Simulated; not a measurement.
# An F vacancy in rutile ZnF2, 71 atoms, charge 0

Aim: the barrier for an atom's jump, from a relaxed start and a climbing-image band; single points by other levels frame it (PBEsol and HSE06).

All numbers are computed with an electronic-structure code (PAW, plane waves).

## Step 1: Starting point

71 atoms (24 Zn, 47 F); a = 9.434 Å, b = 9.434 Å, c = 9.386 Å, α = 90.00°, β = 90.00°, γ = 90.00°. All atoms were shaken off their sites by about 0.02 Å along each axis. Defect site 1: (0.598, 0.402, 0.500). Starting moments add up to 1 μB.

Steps to follow: (2) PBEsol relaxation at the single k point (¼, ¼, ¼), on 1 × NVIDIA GB200 with 8 threads of Arm Neoverse-V2; (3) HSE06 single point at the single k point (¼, ¼, ¼), on 1 × NVIDIA GB200 with 8 threads of Arm Neoverse-V2; (4) PBEsol band at the single k point (¼, ¼, ¼), on 1 × NVIDIA GB200 with 8 threads of Arm Neoverse-V2; (5) HSE06 single point at the single k point (¼, ¼, ¼), on 1 × NVIDIA GB200 with 8 threads of Arm Neoverse-V2.

## Step 2: Relaxation of the positions (PBEsol)

Contents of in.yaml:

```yaml
crystal:
  lattice:
    - [9.434236, 0.000000, 0.000000]
    - [0.000000, 9.434236, 0.000000]
    - [0.000000, 0.000000, 9.385863]
  atoms:
    - { symbol: Zn, position: [0.001986, 0.997574, 0.002515] }
    - { symbol: Zn, position: [0.998918, 0.999464, 0.332407] }
    - { symbol: Zn, position: [0.001387, 0.001326, 0.670408] }
    - { symbol: Zn, position: [0.999218, 0.496557, 0.997846] }
    - { symbol: Zn, position: [0.999691, 0.496853, 0.333693] }
    - { symbol: Zn, position: [0.002074, 0.503854, 0.665077] }
    - { symbol: Zn, position: [0.500410, 0.001337, 0.000177] }
    - { symbol: Zn, position: [0.499674, 0.001406, 0.332712] }
    - { symbol: Zn, position: [0.496185, 0.997957, 0.667446] }
    - { symbol: Zn, position: [0.499267, 0.498102, 0.000347] }
    - { symbol: Zn, position: [0.501067, 0.500451, 0.335523], spin: 0.333 }
    - { symbol: Zn, position: [0.500584, 0.502712, 0.665234], spin: 0.333 }
    - { symbol: Zn, position: [0.250701, 0.249425, 0.165849] }
    - { symbol: Zn, position: [0.249601, 0.251193, 0.499169] }
    - { symbol: Zn, position: [0.246306, 0.253899, 0.832466] }
    - { symbol: Zn, position: [0.250076, 0.749486, 0.168952] }
    - { symbol: Zn, position: [0.248582, 0.748842, 0.499550] }
    - { symbol: Zn, position: [0.251498, 0.753263, 0.836881] }
    - { symbol: Zn, position: [0.753832, 0.252298, 0.166379] }
    - { symbol: Zn, position: [0.748934, 0.252623, 0.499183], spin: 0.333 }
    - { symbol: Zn, position: [0.751856, 0.251162, 0.832186] }
    - { symbol: Zn, position: [0.751357, 0.750576, 0.164930] }
    - { symbol: Zn, position: [0.750855, 0.749671, 0.500048] }
    - { symbol: Zn, position: [0.749116, 0.750346, 0.833946] }
    - { symbol: F, position: [0.151392, 0.153550, 0.995735] }
    - { symbol: F, position: [0.151920, 0.151537, 0.333501] }
    - { symbol: F, position: [0.151922, 0.153375, 0.665826] }
    - { symbol: F, position: [0.152323, 0.649651, 0.001422] }
    - { symbol: F, position: [0.149017, 0.647672, 0.329905] }
    - { symbol: F, position: [0.152458, 0.647729, 0.665229] }
    - { symbol: F, position: [0.648318, 0.152762, 0.998695] }
    - { symbol: F, position: [0.652030, 0.148388, 0.332066] }
    - { symbol: F, position: [0.652138, 0.153290, 0.664233] }
    - { symbol: F, position: [0.653800, 0.655300, 0.002089] }
    - { symbol: F, position: [0.649045, 0.651641, 0.336716] }
    - { symbol: F, position: [0.651760, 0.654071, 0.666892] }
    - { symbol: F, position: [0.351094, 0.348814, 0.001132] }
    - { symbol: F, position: [0.347366, 0.344212, 0.335722] }
    - { symbol: F, position: [0.345931, 0.348846, 0.666715] }
    - { symbol: F, position: [0.350586, 0.849829, 0.001644] }
    - { symbol: F, position: [0.350602, 0.850597, 0.334526] }
    - { symbol: F, position: [0.345979, 0.845145, 0.664542] }
    - { symbol: F, position: [0.851717, 0.347966, 0.996929] }
    - { symbol: F, position: [0.847529, 0.347149, 0.333038] }
    - { symbol: F, position: [0.848466, 0.348441, 0.666150] }
    - { symbol: F, position: [0.849675, 0.849748, 0.002340] }
    - { symbol: F, position: [0.849968, 0.849043, 0.331541] }
    - { symbol: F, position: [0.846242, 0.851101, 0.664518] }
    - { symbol: F, position: [0.094778, 0.403630, 0.166614] }
    - { symbol: F, position: [0.097834, 0.403120, 0.501250] }
    - { symbol: F, position: [0.099900, 0.400187, 0.833868] }
    - { symbol: F, position: [0.098317, 0.900673, 0.166876] }
    - { symbol: F, position: [0.099402, 0.899023, 0.500459] }
    - { symbol: F, position: [0.099703, 0.901610, 0.834327] }
    - { symbol: F, position: [0.600142, 0.404581, 0.167746] }
    - { symbol: F, position: [0.600802, 0.402013, 0.827696] }
    - { symbol: F, position: [0.596885, 0.899717, 0.167566] }
    - { symbol: F, position: [0.599856, 0.900922, 0.500445] }
    - { symbol: F, position: [0.600486, 0.898391, 0.833894] }
    - { symbol: F, position: [0.396208, 0.098766, 0.166418] }
    - { symbol: F, position: [0.403257, 0.093796, 0.502164] }
    - { symbol: F, position: [0.402164, 0.098168, 0.831988] }
    - { symbol: F, position: [0.399240, 0.599140, 0.162736] }
    - { symbol: F, position: [0.403354, 0.599530, 0.499811] }
    - { symbol: F, position: [0.403797, 0.595228, 0.834873] }
    - { symbol: F, position: [0.902315, 0.098761, 0.163700] }
    - { symbol: F, position: [0.901628, 0.102071, 0.500111] }
    - { symbol: F, position: [0.898609, 0.095536, 0.835427] }
    - { symbol: F, position: [0.902649, 0.599719, 0.166941] }
    - { symbol: F, position: [0.903015, 0.596693, 0.499046] }
    - { symbol: F, position: [0.904046, 0.601857, 0.831805] }
  symmetry: { detect: false }
kpoints:
  mp_grid: { grid: [1, 1, 1], shift: [0.25, 0.25, 0.25] }
hamiltonian:
  xc: pbesol
magnetization:
  spin_polarized: true
scf:
  occupations: { method: fermi_dirac, width: 0.01 }
relax:
  f_tol: 0.03
  max_steps: 80
  escape_saddle: false
  adjacent_minimum: "off"
output:
  forces: true
  eigenvalues: true
  populations: true
```

Launch:

```console
dft run in.yaml --threads 8 --pin off --max-ram 118750MiB --runs-dir r --events-out ev --progress --plain --backend cuda --devices 0, --max-vram 170GiB
```

From the report of the run (the log itself wasn't saved):

```
                           item             value
                    plane waves             16327
                       k points                 1
                          bands               380
                      electrons               617
SCF iterations of the last step                 4
               free energy (eV)      -116391.1264
        E at zero smearing (eV)      -116391.1264
              Fermi energy (eV)             6.938
             magnetisation (μB)             1.000
           largest force (eV/Å)  0.037 on atom 11
```

It took 4.8 s on 1 × NVIDIA GB200 with 8 threads of Arm Neoverse-V2, shared host; peak host memory 1.9 GiB.

Step by step:

```
accepted step  energy change (eV)  largest force component (eV/Å)  SCF cycles
            1               0.000                           0.480          12
            2              -0.150                           0.342           6
            3              -0.292                           0.029           7
            4              -0.292                           0.029           4
```

Largest shifts, less the median shift:

```
atom  shift (Å)      dx      dy      dz
 F32      0.094  -0.035   0.081   0.031
 F44      0.070  -0.039   0.054   0.024
 F29      0.066   0.036   0.042   0.035
 F39      0.064   0.058  -0.024  -0.011
 F45      0.061  -0.045   0.039  -0.015
 F56      0.061  -0.024   0.007   0.056
 F35      0.059   0.049  -0.028  -0.017
 F36      0.059   0.024  -0.051  -0.016
```

Neighbours of the vacant site, before and after:

```
atom  before (Å)  after (Å)  own shift (Å)
Zn11       2.021      2.018          0.023
Zn20       2.002      2.022          0.022
Zn12       2.038      2.029          0.031
 F64       2.617      2.592          0.033
 F33       2.853      2.815          0.055
 F44       2.874      2.822          0.066
 F45       2.875      2.823          0.059
 F32       2.909      2.825          0.089
```

Top filled level 6.725 eV, lowest empty level 7.152 eV: 0.43 eV apart at the single k point (¼, ¼, ¼).

Largest Löwdin moments: Zn11 +0.17, Zn12 +0.16, Zn20 +0.14, F64 +0.02.

## Step 3: HSE06 on the final geometry

Contents of in.yaml:

```yaml
crystal:
  lattice:
    - [9.434236, 0.000000, 0.000000]
    - [0.000000, 9.434236, 0.000000]
    - [0.000000, 0.000000, 9.385863]
  atoms:
    - { symbol: Zn, position: [0.999400, 0.000565, 0.999839] }
    - { symbol: Zn, position: [0.000256, 0.999930, 0.333008] }
    - { symbol: Zn, position: [0.000140, 0.000083, 0.666663] }
    - { symbol: Zn, position: [0.000969, 0.499723, 0.999783] }
    - { symbol: Zn, position: [0.000507, 0.500687, 0.333273] }
    - { symbol: Zn, position: [0.000232, 0.500891, 0.666345] }
    - { symbol: Zn, position: [0.500619, 0.999383, 0.999823] }
    - { symbol: Zn, position: [0.499652, 0.000047, 0.333314] }
    - { symbol: Zn, position: [0.499373, 0.000020, 0.666334] }
    - { symbol: Zn, position: [0.499464, 0.500728, 0.000047] }
    - { symbol: Zn, position: [0.501421, 0.498311, 0.334407], spin: 0.333 }
    - { symbol: Zn, position: [0.500716, 0.499540, 0.665941], spin: 0.333 }
    - { symbol: Zn, position: [0.250350, 0.249604, 0.166500] }
    - { symbol: Zn, position: [0.249331, 0.249136, 0.499979] }
    - { symbol: Zn, position: [0.250443, 0.249848, 0.833272] }
    - { symbol: Zn, position: [0.250661, 0.749845, 0.166671] }
    - { symbol: Zn, position: [0.250019, 0.750135, 0.499952] }
    - { symbol: Zn, position: [0.250284, 0.750261, 0.833452] }
    - { symbol: Zn, position: [0.749921, 0.250573, 0.166224] }
    - { symbol: Zn, position: [0.749861, 0.250563, 0.499647], spin: 0.333 }
    - { symbol: Zn, position: [0.749562, 0.250699, 0.833031] }
    - { symbol: Zn, position: [0.750354, 0.749546, 0.166442] }
    - { symbol: Zn, position: [0.751125, 0.750801, 0.499762] }
    - { symbol: Zn, position: [0.750201, 0.749563, 0.833111] }
    - { symbol: F, position: [0.151000, 0.152318, 0.999773] }
    - { symbol: F, position: [0.151250, 0.152342, 0.332773] }
    - { symbol: F, position: [0.151779, 0.152084, 0.666913] }
    - { symbol: F, position: [0.153026, 0.651184, 0.999903] }
    - { symbol: F, position: [0.152813, 0.651712, 0.333351] }
    - { symbol: F, position: [0.152910, 0.651628, 0.666511] }
    - { symbol: F, position: [0.652180, 0.151407, 0.999528] }
    - { symbol: F, position: [0.648261, 0.156531, 0.335072] }
    - { symbol: F, position: [0.647734, 0.157156, 0.664094] }
    - { symbol: F, position: [0.651860, 0.652476, 0.999755] }
    - { symbol: F, position: [0.654243, 0.648212, 0.334590] }
    - { symbol: F, position: [0.654331, 0.648155, 0.664910] }
    - { symbol: F, position: [0.347636, 0.348342, 0.000001] }
    - { symbol: F, position: [0.351689, 0.345556, 0.334707] }
    - { symbol: F, position: [0.352081, 0.345856, 0.665260] }
    - { symbol: F, position: [0.349209, 0.847352, 0.000173] }
    - { symbol: F, position: [0.348849, 0.847313, 0.333593] }
    - { symbol: F, position: [0.348496, 0.847249, 0.666469] }
    - { symbol: F, position: [0.848897, 0.348023, 0.999710] }
    - { symbol: F, position: [0.843424, 0.352415, 0.335272] }
    - { symbol: F, position: [0.843704, 0.352133, 0.664302] }
    - { symbol: F, position: [0.847927, 0.849098, 0.999836] }
    - { symbol: F, position: [0.848180, 0.848621, 0.332724] }
    - { symbol: F, position: [0.848362, 0.848346, 0.666997] }
    - { symbol: F, position: [0.098247, 0.401380, 0.167524] }
    - { symbol: F, position: [0.097980, 0.401258, 0.499918] }
    - { symbol: F, position: [0.098254, 0.401450, 0.832162] }
    - { symbol: F, position: [0.098377, 0.902094, 0.166213] }
    - { symbol: F, position: [0.098162, 0.902189, 0.499882] }
    - { symbol: F, position: [0.098307, 0.902364, 0.833606] }
    - { symbol: F, position: [0.598439, 0.401770, 0.165897] }
    - { symbol: F, position: [0.598209, 0.402285, 0.833339] }
    - { symbol: F, position: [0.598830, 0.901943, 0.167413] }
    - { symbol: F, position: [0.599189, 0.902465, 0.500015] }
    - { symbol: F, position: [0.598708, 0.901755, 0.831974] }
    - { symbol: F, position: [0.401532, 0.097350, 0.166142] }
    - { symbol: F, position: [0.400273, 0.096186, 0.499789] }
    - { symbol: F, position: [0.401560, 0.097264, 0.833682] }
    - { symbol: F, position: [0.402434, 0.597461, 0.167716] }
    - { symbol: F, position: [0.403590, 0.596010, 0.500104] }
    - { symbol: F, position: [0.402327, 0.598131, 0.832793] }
    - { symbol: F, position: [0.901309, 0.099246, 0.167398] }
    - { symbol: F, position: [0.901710, 0.098698, 0.499835] }
    - { symbol: F, position: [0.901029, 0.099134, 0.832100] }
    - { symbol: F, position: [0.903038, 0.598695, 0.165977] }
    - { symbol: F, position: [0.903822, 0.599608, 0.499698] }
    - { symbol: F, position: [0.902813, 0.598637, 0.833575] }
  symmetry: { detect: false }
kpoints:
  mp_grid: { grid: [1, 1, 1], shift: [0.25, 0.25, 0.25] }
hamiltonian:
  xc: hse06
magnetization:
  spin_polarized: true
scf:
  occupations: { method: fermi_dirac, width: 0.01 }
output:
  forces: true
  eigenvalues: true
  populations: true
  eigenstates: { kpoints: [[0.25, 0.25, 0.25]], e_range: [-6.0, 6.0], localisation: true }
```

Launch:

```console
dft run in.yaml --threads 8 --pin off --max-ram 118750MiB --runs-dir r --events-out ev --progress --plain --backend cuda --devices 0, --max-vram 170GiB
```

From the report of the run (the log itself wasn't saved):

```
                   item             value
            plane waves             16327
               k points                 1
                  bands               380
              electrons               617
         SCF iterations                30
   outer exchange loops                 3
       free energy (eV)      -117675.6229
E at zero smearing (eV)      -117675.6229
      Fermi energy (eV)             7.357
     magnetisation (μB)             1.000
   largest force (eV/Å)  0.297 on atom 12
```

It took 32 s on 1 × NVIDIA GB200 with 8 threads of Arm Neoverse-V2, shared host; peak host memory 3.6 GiB.

Top filled level 6.700 eV, lowest empty level 8.014 eV: 1.31 eV apart at the single k point (¼, ¼, ¼).

Frontier states and how far they spread:

```
level (eV)  spin  filling  atoms sharing it  main element  its share  largest atom
      0.00    up     1.00               9.3            Zn       0.59   Zn11 (0.19)
      1.31  down     0.00              23.2            Zn       0.51   Zn11 (0.11)
```

The largest force by HSE06 is 0.30 eV/Å, on Zn12: the geometry is not this level's minimum.

Largest Löwdin moments: Zn11 +0.20, Zn12 +0.19, Zn20 +0.16, F64 +0.02.

## Step 4: Elastic band between the two sites

Changes to in.yaml since step 3:

```diff
@@ -81,3 +81,3 @@
 hamiltonian:
-  xc: hse06
+  xc: pbesol
 magnetization:
@@ -86,6 +86,78 @@
   occupations: { method: fermi_dirac, width: 0.01 }
-output:
-  forces: true
-  eigenvalues: true
-  populations: true
-  eigenstates: { kpoints: [[0.25, 0.25, 0.25]], e_range: [-6.0, 6.0], localisation: true }
+neb:
+  images: 5
+  f_tol: 0.06
+  max_iterations: 90
+  relax_end_points: true
+  final_atoms:
+    - { symbol: Zn, position: [0.999400, 0.000565, 0.999839] }
+    - { symbol: Zn, position: [0.000256, 0.999930, 0.333008] }
+    - { symbol: Zn, position: [0.000140, 0.000083, 0.666663] }
+    - { symbol: Zn, position: [0.000969, 0.499723, 0.999783] }
+    - { symbol: Zn, position: [0.000507, 0.500687, 0.333273] }
+    - { symbol: Zn, position: [0.000232, 0.500891, 0.666345] }
+    - { symbol: Zn, position: [0.500619, 0.999383, 0.999823] }
+    - { symbol: Zn, position: [0.499652, 0.000047, 0.333314] }
+    - { symbol: Zn, position: [0.499373, 0.000020, 0.666334] }
+    - { symbol: Zn, position: [0.499464, 0.500728, 0.000047] }
+    - { symbol: Zn, position: [0.501421, 0.498311, 0.334407], spin: 0.333 }
+    - { symbol: Zn, position: [0.500716, 0.499540, 0.665941], spin: 0.333 }
+    - { symbol: Zn, position: [0.250350, 0.249604, 0.166500] }
+    - { symbol: Zn, position: [0.249331, 0.249136, 0.499979] }
+    - { symbol: Zn, position: [0.250443, 0.249848, 0.833272] }
+    - { symbol: Zn, position: [0.250661, 0.749845, 0.166671] }
+    - { symbol: Zn, position: [0.250019, 0.750135, 0.499952] }
+    - { symbol: Zn, position: [0.250284, 0.750261, 0.833452] }
+    - { symbol: Zn, position: [0.749921, 0.250573, 0.166224] }
+    - { symbol: Zn, position: [0.749861, 0.250563, 0.499647], spin: 0.333 }
+    - { symbol: Zn, position: [0.749562, 0.250699, 0.833031] }
+    - { symbol: Zn, position: [0.750354, 0.749546, 0.166442] }
+    - { symbol: Zn, position: [0.751125, 0.750801, 0.499762] }
+    - { symbol: Zn, position: [0.750201, 0.749563, 0.833111] }
+    - { symbol: F, position: [0.151000, 0.152318, 0.999773] }
+    - { symbol: F, position: [0.151250, 0.152342, 0.332773] }
+    - { symbol: F, position: [0.151779, 0.152084, 0.666913] }
+    - { symbol: F, position: [0.153026, 0.651184, 0.999903] }
+    - { symbol: F, position: [0.152813, 0.651712, 0.333351] }
+    - { symbol: F, position: [0.152910, 0.651628, 0.666511] }
+    - { symbol: F, position: [0.652180, 0.151407, 0.999528] }
+    - { symbol: F, position: [0.648261, 0.156531, 0.335072] }
+    - { symbol: F, position: [0.647734, 0.157156, 0.664094] }
+    - { symbol: F, position: [0.651860, 0.652476, 0.999755] }
+    - { symbol: F, position: [0.654243, 0.648212, 0.334590] }
+    - { symbol: F, position: [0.654331, 0.648155, 0.664910] }
+    - { symbol: F, position: [0.347636, 0.348342, 0.000001] }
+    - { symbol: F, position: [0.351689, 0.345556, 0.334707] }
+    - { symbol: F, position: [0.352081, 0.345856, 0.665260] }
+    - { symbol: F, position: [0.349209, 0.847352, 0.000173] }
+    - { symbol: F, position: [0.348849, 0.847313, 0.333593] }
+    - { symbol: F, position: [0.348496, 0.847249, 0.666469] }
+    - { symbol: F, position: [0.848897, 0.348023, 0.999710] }
+    - { symbol: F, position: [0.843424, 0.352415, 0.335272] }
+    - { symbol: F, position: [0.598080, 0.401920, 0.500000] }
+    - { symbol: F, position: [0.847927, 0.849098, 0.999836] }
+    - { symbol: F, position: [0.848180, 0.848621, 0.332724] }
+    - { symbol: F, position: [0.848362, 0.848346, 0.666997] }
+    - { symbol: F, position: [0.098247, 0.401380, 0.167524] }
+    - { symbol: F, position: [0.097980, 0.401258, 0.499918] }
+    - { symbol: F, position: [0.098254, 0.401450, 0.832162] }
+    - { symbol: F, position: [0.098377, 0.902094, 0.166213] }
+    - { symbol: F, position: [0.098162, 0.902189, 0.499882] }
+    - { symbol: F, position: [0.098307, 0.902364, 0.833606] }
+    - { symbol: F, position: [0.598439, 0.401770, 0.165897] }
+    - { symbol: F, position: [0.598209, 0.402285, 0.833339] }
+    - { symbol: F, position: [0.598830, 0.901943, 0.167413] }
+    - { symbol: F, position: [0.599189, 0.902465, 0.500015] }
+    - { symbol: F, position: [0.598708, 0.901755, 0.831974] }
+    - { symbol: F, position: [0.401532, 0.097350, 0.166142] }
+    - { symbol: F, position: [0.400273, 0.096186, 0.499789] }
+    - { symbol: F, position: [0.401560, 0.097264, 0.833682] }
+    - { symbol: F, position: [0.402434, 0.597461, 0.167716] }
+    - { symbol: F, position: [0.403590, 0.596010, 0.500104] }
+    - { symbol: F, position: [0.402327, 0.598131, 0.832793] }
+    - { symbol: F, position: [0.901309, 0.099246, 0.167398] }
+    - { symbol: F, position: [0.901710, 0.098698, 0.499835] }
+    - { symbol: F, position: [0.901029, 0.099134, 0.832100] }
+    - { symbol: F, position: [0.903038, 0.598695, 0.165977] }
+    - { symbol: F, position: [0.903822, 0.599608, 0.499698] }
+    - { symbol: F, position: [0.902813, 0.598637, 0.833575] }
```

Launch:

```console
dft run in.yaml --threads 8 --pin off --max-ram 118750MiB --runs-dir r --events-out ev --progress --plain --backend cuda --devices 0, --max-vram 170GiB
```

The log of this run was not kept. Its report gave:

```
                           item             value
                    plane waves             16327
                       k points                 1
                          bands               380
                      electrons               617
SCF iterations of the last step                 8
               free energy (eV)      -116390.4800
        E at zero smearing (eV)      -116390.4790
              Fermi energy (eV)             7.301
             magnetisation (μB)             0.958
           largest force (eV/Å)  0.031 on atom 11
```

Run time: 34 s. Hardware: 1 × NVIDIA GB200 with 8 threads of Arm Neoverse-V2, shared host; peak host memory 2.8 GiB.

Images of the final band:

```
image  path (Å)  energy (eV)  F45: x      y  z (Å)
    0      0.00        0.000   7.957  3.323  6.235
    1      0.50        0.108   7.655  3.503  6.136
    2      1.00        0.459   7.255  3.635  5.973
    3      1.50        0.648   6.843  3.738  5.771
    4      2.10        0.527   6.434  3.841  5.390
    5      2.69        0.227   6.047  3.878  4.991
    6      3.29       -0.008   5.684  3.817  4.705
```

At the highest image the nearest atoms to F45 are Zn20 at 1.91 Å, Zn12 at 2.21 Å, Zn21 at 2.52 Å, F56 at 2.53 Å, F33 at 2.56 Å.

The barrier read from these images is 0.65 eV, at the single k point (¼, ¼, ¼) in a cell of 71 atoms.

(Part 1 of 2 ends here.)
